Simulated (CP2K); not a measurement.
# PM6 run of InH2SF (SMILES [F][InH][SH])

Aim: the energy difference between two shapes of InH2SF at PM6, from 2 runs. 

Program for the calculation: CP2K 2026.2.

3 further runs of the same task are left out: 3 set aside as unsound or not needed.

**1. Starting point**

InH2SF: 5 atoms, total charge 0, spin state singlet. SMILES: `[F][InH][SH]`. Geometry: a GFN2-xTB relaxation, a rough one for these elements and not checked as a minimum. This is one conformer, not always the lowest.

Bond lengths: F1–In2 1.969 Å, In2–S3 2.402 Å, In2–H4 1.709 Å, S3–H5 1.330 Å. Angles: F1–In2–S3 104.2°, F1–In2–H4 111.0°, S3–In2–H4 144.8°, In2–S3–H5 85.7°.

**2. Energy and gradient at PM6**

molecule.xyz

```xyz
5

F     -1.091070    -1.058650     0.956910
In    -0.490060     0.093390    -0.522520
S      1.739490     0.734730     0.098780
H     -1.706180     0.246830    -1.712810
H      1.547820    -0.016290     1.179650
```

gas.inp

```
&GLOBAL
   PROJECT gas
   RUN_TYPE ENERGY_FORCE
   PRINT_LEVEL MEDIUM
&END GLOBAL
&FORCE_EVAL
   METHOD QUICKSTEP
   &DFT
      &QS
         METHOD PM6
         EPS_DEFAULT 1.0E-10
         &SE
            &COULOMB
               CUTOFF [angstrom] 50
               RC_RANGE [angstrom] 0
            &END COULOMB
            &EXCHANGE
               CUTOFF [angstrom] 50
               RC_RANGE [angstrom] 0
            &END EXCHANGE
         &END SE
      &END QS
      # cluster boundary conditions
      &POISSON
         PERIODIC NONE
         POISSON_SOLVER ANALYTIC
      &END POISSON
      &SCF
         SCF_GUESS ATOMIC
         EPS_SCF 1.0E-06
         MAX_SCF 100
         ADDED_MOS 2
         &DIAGONALIZATION
            ALGORITHM STANDARD
         &END DIAGONALIZATION
         &MIXING
            METHOD DIRECT_P_MIXING
            ALPHA 0.4
         &END MIXING
      &END SCF
      &PRINT
         &MOMENTS
            PERIODIC F
            REFERENCE COM
            MAX_MOMENT 1
         &END MOMENTS
         &MO ON
            ENERGIES T
            OCCUPATION_NUMBERS T
            NDIGITS 6
            &EACH
               QS_SCF 0
            &END EACH
            ADD_LAST NUMERIC
         &END MO
         &HIRSHFELD OFF
         &END HIRSHFELD
      &END PRINT
   &END DFT
   # atoms, cell and kinds
   &SUBSYS
      # vacuum box
      &CELL
         ABC 19.4 17.8 18.9
         PERIODIC NONE
      &END CELL
      &TOPOLOGY
         COORD_FILE_NAME molecule.xyz
         COORD_FILE_FORMAT XYZ
         &CENTER_COORDINATES
         &END CENTER_COORDINATES
      &END TOPOLOGY
   &END SUBSYS
   &PRINT
      &FORCES ON
      &END FORCES
   &END PRINT
&END FORCE_EVAL
```

Command:

```bash
OMP_NUM_THREADS=1 cp2k.psmp -i gas.inp -o gas.out
```

The program printed:

```text
CP2K| version string:                                       CP2K version 2026.2
[...]
 GLOBAL| Method name                                                        CP2K
[...]
 GLOBAL| Run type                                                   ENERGY_FORCE
[...]
                             - Atoms:                                          5
[...]
                             - Spherical basis functions:                     19
[...]
 Number of electrons:                                                         18
[...]
     1 P_Mix/Diag. 0.40E+00    0.0     0.75996607       -24.2041460400 -2.42E+01
[...]
    20 DIIS/Diag.  0.36E-06    0.0     0.00000084       -26.7221522779 -4.98E-12
  *** SCF run converged in    20 steps ***
  Core-core repulsion energy [eV]:                            564.74165434985991
  Core Hamiltonian energy [eV]:                             -1198.62334818925774
  Two-electron integral energy [eV]:                         -186.53009853481257
  Electronic energy [eV]:                                   -1291.88839745666382
  Total energy [eV]:                                         -727.14674310680391
  Atomic reference energy [eV]:                               725.73332926430214
  Heat of formation [kcal/mol]:                               -32.59410010370568
[...]
 SE_DIPOLE| Moment [Debye]          0.73358478      -1.17394213       2.55462122
 SE_DIPOLE| Derivative [a.u.]       0.00000000       0.00000000       0.00000000
 ENERGY| Total FORCE_EVAL ( QS ) energy [hartree]            -26.722152277883616
 FORCES| Atomic forces [hartree/bohr]
 FORCES|   Atom     x               y               z               |f|
 FORCES|      1  1.18985717E-03 -1.27863761E-03  3.04169742E-03   3.50750587E-03
 FORCES|      2  3.95102883E-02 -1.17914689E-02  5.02743540E-02   6.50200915E-02
 FORCES|      3  6.52526716E-03  8.38265009E-03 -8.90538958E-03   1.38619587E-02
 FORCES|      4 -5.39428317E-02  1.08205244E-02 -5.95091468E-02   8.10447493E-02
 FORCES|      5  6.71741902E-03 -6.13306792E-03  1.50984850E-02   1.76267549E-02
 FORCES| Sum     1.24900090E-16  1.38777878E-16 -2.77555756E-17
 FORCES| Total atomic force                                       1.88758322E-16
[...]
```

Wall time 0.22 s (1 thread of Arm Neoverse V2, shared host).

**3. The distorted shape, same level**

molecule.xyz

```xyz
5

F     -1.083796    -1.028009     0.907715
In    -0.516741     0.056007    -0.560818
S      1.758918     0.764142     0.007698
H     -1.683044     0.253309    -1.678880
H      1.570930    -0.050191     1.228750
```

molecule.inp

```
&FORCE_EVAL
   METHOD Quickstep
   &DFT
      ! Quickstep
      &QS
         METHOD PM6
         EPS_DEFAULT 1.0E-10
         &SE
            &COULOMB
               CUTOFF [angstrom] 50
               RC_RANGE [angstrom] 0
            &END COULOMB
            &EXCHANGE
               CUTOFF [angstrom] 50
               RC_RANGE [angstrom] 0
            &END EXCHANGE
         &END SE
      &END QS
      &POISSON
         PERIODIC NONE
         POISSON_SOLVER ANALYTIC
      &END POISSON
      ! SCF settings
      &SCF
         SCF_GUESS ATOMIC
         EPS_SCF 1.0E-06
         MAX_SCF 100
         ADDED_MOS 2
         &DIAGONALIZATION
            ALGORITHM STANDARD
         &END DIAGONALIZATION
         &MIXING
            METHOD DIRECT_P_MIXING
            ALPHA 0.4
         &END MIXING
      &END SCF
      ! extra output
      &PRINT
         &MOMENTS
            PERIODIC F
            REFERENCE COM
            MAX_MOMENT 1
         &END MOMENTS
         &MO ON
            ENERGIES T
            OCCUPATION_NUMBERS T
            NDIGITS 6
            &EACH
               QS_SCF 0
            &END EACH
            ADD_LAST NUMERIC
         &END MO
         &HIRSHFELD OFF
         &END HIRSHFELD
      &END PRINT
   &END DFT
   ! structure
   &SUBSYS
      ! vacuum box
      &CELL
         ABC 19.4 17.8 18.9
         PERIODIC NONE
      &END CELL
      &TOPOLOGY
         COORD_FILE_NAME molecule.xyz
         COORD_FILE_FORMAT XYZ
         &CENTER_COORDINATES
         &END CENTER_COORDINATES
      &END TOPOLOGY
   &END SUBSYS
   &PRINT
      &FORCES ON
      &END FORCES
   &END PRINT
&END FORCE_EVAL
&GLOBAL
   PROJECT molecule
   RUN_TYPE ENERGY_FORCE
   PRINT_LEVEL MEDIUM
&END GLOBAL
```

Command:

```bash
OMP_NUM_THREADS=1 cp2k.psmp -i molecule.inp -o molecule.out
```

The program printed:

```text
CP2K| version string:                                       CP2K version 2026.2
[...]
 GLOBAL| Method name                                                        CP2K
[...]
 GLOBAL| Run type                                                   ENERGY_FORCE
[...]
                             - Atoms:                                          5
[...]
                             - Spherical basis functions:                     19
[...]
 Number of electrons:                                                         18
[...]
     1 P_Mix/Diag. 0.40E+00    0.0     0.76266667       -24.2054390348 -2.42E+01
[...]
    20 DIIS/Diag.  0.34E-06    0.0     0.00000085       -26.6973650660 -5.45E-12
  *** SCF run converged in    20 steps ***
  Core-core repulsion energy [eV]:                            563.90605684494869
  Core Hamiltonian energy [eV]:                             -1197.85116886004403
  Two-electron integral energy [eV]:                         -185.05427350681151
  Electronic energy [eV]:                                   -1290.37830561344981
  Total energy [eV]:                                         -726.47224876850112
  Atomic reference energy [eV]:                               725.73332926430214
  Heat of formation [kcal/mol]:                               -17.03988992057080
[...]
 SE_DIPOLE| Moment [Debye]          0.89466012      -0.71060430       2.13936957
 SE_DIPOLE| Derivative [a.u.]       0.00000000       0.00000000       0.00000000
 ENERGY| Total FORCE_EVAL ( QS ) energy [hartree]            -26.697365065962913
 FORCES| Atomic forces [hartree/bohr]
 FORCES|   Atom     x               y               z               |f|
 FORCES|      1 -9.46234770E-03 -2.31223634E-02  3.19585004E-02   4.05650768E-02
 FORCES|      2  1.21915666E-01  5.13887552E-03  7.72386992E-02   1.44414869E-01
 FORCES|      3 -1.76555480E-02 -3.12831127E-02  3.76869219E-02   5.20639568E-02
 FORCES|      4 -1.07273199E-01  2.13614448E-02 -1.09815168E-01   1.54994263E-01
 FORCES|      5  1.24754283E-02  2.79051558E-02 -3.70689530E-02   4.80462414E-02
 FORCES| Sum     2.77555756E-16 -1.94289029E-16  1.11022302E-16
 FORCES| Total atomic force                                       3.56526824E-16
[...]
```

Run time: 0.22 s. Hardware: 1 thread of Arm Neoverse V2, shared host.

**4. Outcome**

At PM6:

| quantity | value |
| --- | --- |
| first shape: total energy | -26.72215 Eh |
| first shape: dipole moment | 2.91 D |
| first shape: HOMO energy | -9.81 eV |
| first shape: LUMO energy | -0.94 eV |
| first shape: HOMO–LUMO gap | 8.87 eV |
| first shape: heat of formation at this unrelaxed shape | -32.6 kcal/mol |
| first shape: largest force on an atom | 4.167 eV/Å |
| distorted shape: total energy | -26.69737 Eh |
| distorted shape: dipole moment | 2.43 D |
| distorted shape: HOMO energy | -9.73 eV |
| distorted shape: LUMO energy | -0.95 eV |
| distorted shape: HOMO–LUMO gap | 8.79 eV |
| distorted shape: heat of formation at this unrelaxed shape | -17.0 kcal/mol |
| distorted shape: largest force on an atom | 7.970 eV/Å |
| energy change with the atoms displaced | 0.674 eV |

**Reading.** With the atoms displaced the energy rises by 0.67 eV (15.6 kcal/mol). The first shape isn't relaxed at this level, so the change isn't measured from a minimum. The largest force (first shape) is 4.17 eV/Å: the shape isn't a stationary point for this species at this level.
